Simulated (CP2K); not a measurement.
# PM6 run of C2HBF2 (SMILES C#CB(F)F)

Aim: the vertical ionisation energy of C2HBF2 at PM6, from 2 runs. 

The calculation is run with CP2K 2026.2.

1 further run of the same task is left out (set aside as unsound or not needed).

## (1) The structure to begin with

C2HBF2: 6 atoms, total charge 0, spin state singlet. SMILES: `C#CB(F)F`. Geometry: relaxed at PBE0-D4/def2-TZVP.

Bond lengths: C1–C2 1.203 Å, C2–B3 1.521 Å, B3–F4 1.316 Å, B3–F5 1.316 Å, C1–H6 1.066 Å. Angles: C1–C2–B3 180.0°, C2–B3–F4 121.1°, C2–B3–F5 121.1°, F4–B3–F5 117.8°, C2–C1–H6 180.0°.

## (2) Energy and forces at PM6

Input file molecule.xyz:

```xyz
6

C     -0.883700     0.450800     1.253400
C     -0.218600     0.106200     0.311700
B      0.622000    -0.329200    -0.878400
F      0.153600    -1.179500    -1.766600
F      1.841700     0.131700    -1.054100
H     -1.473000     0.756000     2.087900
```

Input file calc.py:

```python
import numpy as np
from ase.io import read
from ase.calculators.cp2k import CP2K

atoms = read("molecule.xyz")
atoms.set_cell([19.3, 17.9, 19.9])
atoms.center()
cp2k_input = """
&FORCE_EVAL
   METHOD QUICKSTEP
   &DFT
      CHARGE 0
      MULTIPLICITY 1
      &QS
         METHOD PM6
         EPS_DEFAULT 1.0E-10
         &SE
            &COULOMB
               CUTOFF [angstrom] 50
               RC_RANGE [angstrom] 0
            &END COULOMB
            &EXCHANGE
               CUTOFF [angstrom] 50
               RC_RANGE [angstrom] 0
            &END EXCHANGE
         &END SE
      &END QS
      # cluster boundary conditions
      &POISSON
         PERIODIC NONE
         POISSON_SOLVER ANALYTIC
      &END POISSON
      # SCF settings
      &SCF
         SCF_GUESS ATOMIC
         EPS_SCF 1.0E-07
         MAX_SCF 100
         &DIAGONALIZATION
            ALGORITHM STANDARD
         &END DIAGONALIZATION
         &MIXING
            METHOD DIRECT_P_MIXING
            ALPHA 0.4
         &END MIXING
      &END SCF
      &PRINT
         &MOMENTS
            PERIODIC F
            REFERENCE COM
            MAX_MOMENT 1
         &END MOMENTS
         &MO ON
            ENERGIES T
            OCCUPATION_NUMBERS T
            NDIGITS 6
            &EACH
               QS_SCF 0
            &END EACH
            ADD_LAST NUMERIC
         &END MO
         &HIRSHFELD OFF
         &END HIRSHFELD
      &END PRINT
   &END DFT
   # structure
   &SUBSYS
   &END SUBSYS
&END FORCE_EVAL
"""
calculator = CP2K(command="cp2k.psmp -s", label="calc", inp=cp2k_input, basis_set=None, basis_set_file=None, potential_file=None, pseudo_potential=None, xc=None, cutoff=None, max_scf=None, charge=None, uks=False,
            force_eval_method=None, print_level="LOW", poisson_solver=None, stress_tensor=False)
atoms.calc = calculator
print("E / eV:", round(atoms.get_potential_energy(), 6))
forces = atoms.get_forces()
print(np.array2string(forces, precision=5, suppress_small=True))
print("largest force / (eV/A): %.4f" % np.linalg.norm(forces, axis=1).max())
```

The run is started by

```bash
$ OMP_NUM_THREADS=1 python calc.py
```

What it wrote:

```text
E / eV: -1257.982977
[[-0.43477  0.2247   0.61608]
 [-0.01295  0.00729  0.01859]
 [-0.4584   0.23296  0.64292]
 [ 0.26538 -0.09744 -0.31901]
 [ 0.20812 -0.14364 -0.34562]
 [ 0.43263 -0.22387 -0.61296]]
largest force / (eV/A): 0.8233
```

calc.out:

```text
CP2K| version string:                                       CP2K version 2026.2
 CP2K| Input file name                                                  calc.inp

[... 19 lines left out ...]
 *** WARNING in qs_kind_types.F:2264 :: Information provided in the input ***
[... 5 lines left out ...]
 *** WARNING in qs_kind_types.F:2264 :: Information provided in the input ***
[... 76 lines left out ...]
  *** SCF run converged in    19 steps ***
[... 9 lines left out ...]
  Heat of formation [kcal/mol]:                              -135.54678407739672
[... 13 lines left out ...]
 SE_DIPOLE| Moment [a.u.]           0.37507530      -0.19457328      -0.53143051
[... 1 line left out ...]
 SE_DIPOLE| Derivative [a.u.]       0.00000000       0.00000000       0.00000000
[... 27 lines left out ...]
 -------------------------------------------------------------------------------
```

It took 1.6 s on 1 thread of Arm Neoverse N1, shared host; peak memory 0.14 GiB.

## (3) The doublet cation at the same level

molecule.xyz is that of step 2.

Input file cp2k_ase.py:

```python
import numpy as np
from ase.io import read
from ase.calculators.cp2k import CP2K

atoms = read("molecule.xyz")
atoms.set_cell([19.3, 17.9, 19.9])
atoms.center()
inp = """
&FORCE_EVAL
  METHOD QUICKSTEP
  &DFT
    CHARGE 1
    MULTIPLICITY 2
    UKS T
    &QS
      METHOD PM6
      EPS_DEFAULT 1.0E-10
      &SE
        &COULOMB
          CUTOFF [angstrom] 50
          RC_RANGE [angstrom] 0
        &END COULOMB
        &EXCHANGE
          CUTOFF [angstrom] 50
          RC_RANGE [angstrom] 0
        &END EXCHANGE
      &END SE
    &END QS
    &POISSON
      PERIODIC NONE
      POISSON_SOLVER ANALYTIC
    &END POISSON
    &SCF
      SCF_GUESS ATOMIC
      EPS_SCF 1.0E-07
      MAX_SCF 80
      ADDED_MOS 4
      &DIAGONALIZATION
        ALGORITHM STANDARD
      &END DIAGONALIZATION
      &MIXING
        METHOD DIRECT_P_MIXING
        ALPHA 0.4
      &END MIXING
    &END SCF
    &PRINT
      &MOMENTS
        PERIODIC F
        REFERENCE COM
        MAX_MOMENT 1
      &END MOMENTS
      &MO ON
        ENERGIES T
        OCCUPATION_NUMBERS T
        NDIGITS 6
        &EACH
          QS_SCF 0
        &END EACH
        ADD_LAST NUMERIC
      &END MO
      &HIRSHFELD OFF
      &END HIRSHFELD
    &END PRINT
  &END DFT
  &SUBSYS
  &END SUBSYS
&END FORCE_EVAL
"""
calc = CP2K(command="cp2k.psmp -s", label="job", inp=inp, basis_set=None, basis_set_file=None, potential_file=None, pseudo_potential=None, xc=None, cutoff=None, max_scf=None, charge=None, uks=False,
            force_eval_method=None, print_level="LOW", poisson_solver=None, stress_tensor=False)
atoms.calc = calc
e = atoms.get_potential_energy()
f = atoms.get_forces()
print(f"energy = {e:.6f} eV")
print("forces (eV/angstrom):")
for s, v in zip(atoms.get_chemical_symbols(), f):
    print(f"{s:2s} {v[0]:10.5f} {v[1]:10.5f} {v[2]:10.5f}")
```

The run is started by

```bash
$ OMP_NUM_THREADS=1 python cp2k_ase.py
```

What it wrote:

```text
energy = -1246.610192 eV
forces (eV/angstrom):
C    -3.75290    1.94380    5.31377
C     2.86261   -1.48275   -4.05298
B     1.44204   -0.75132   -2.04751
F     0.07497    0.32046    0.40376
F    -0.47548   -0.10881    0.16898
H    -0.15125    0.07862    0.21398
```

job.out:

```text
CP2K| version string:                                       CP2K version 2026.2
 CP2K| Input file name                                                   job.inp

[... 19 lines left out ...]
 *** WARNING in qs_kind_types.F:2264 :: Information provided in the input ***
[... 5 lines left out ...]
 *** WARNING in qs_kind_types.F:2264 :: Information provided in the input ***
[... 92 lines left out ...]
  *** SCF run converged in    26 steps ***
[... 9 lines left out ...]
  Heat of formation [kcal/mol]:                               126.71588990520941
[... 26 lines left out ...]
 SE_DIPOLE| Moment [a.u.]           1.86194119      -0.96481196      -2.63656902
[... 1 line left out ...]
 SE_DIPOLE| Derivative [a.u.]       0.00000000       0.00000000       0.00000000
[... 27 lines left out ...]
 -------------------------------------------------------------------------------
```

It took 1.6 s on 1 thread of Arm Neoverse N1, shared host; peak memory 0.14 GiB.

## (4) What came out

Level: PM6.

```
                                          quantity            value
                      singlet C2HBF2: total energy     -46.23003 Eh
                     singlet C2HBF2: dipole moment           1.73 D
                       singlet C2HBF2: HOMO energy        -11.72 eV
                 singlet C2HBF2: heat of formation  -135.5 kcal/mol
                      doublet cation: total energy     -45.81208 Eh
doublet cation: HOMO energy (highest over α and β)        -19.39 eV
 doublet cation: LUMO energy (lowest over α and β)        -11.02 eV
                 doublet cation: heat of formation   126.7 kcal/mol
vertical ionisation energy (to the doublet cation)        11.373 eV
```

What this shows: Removing an electron at fixed nuclei costs 11.37 eV (1097 kJ/mol).
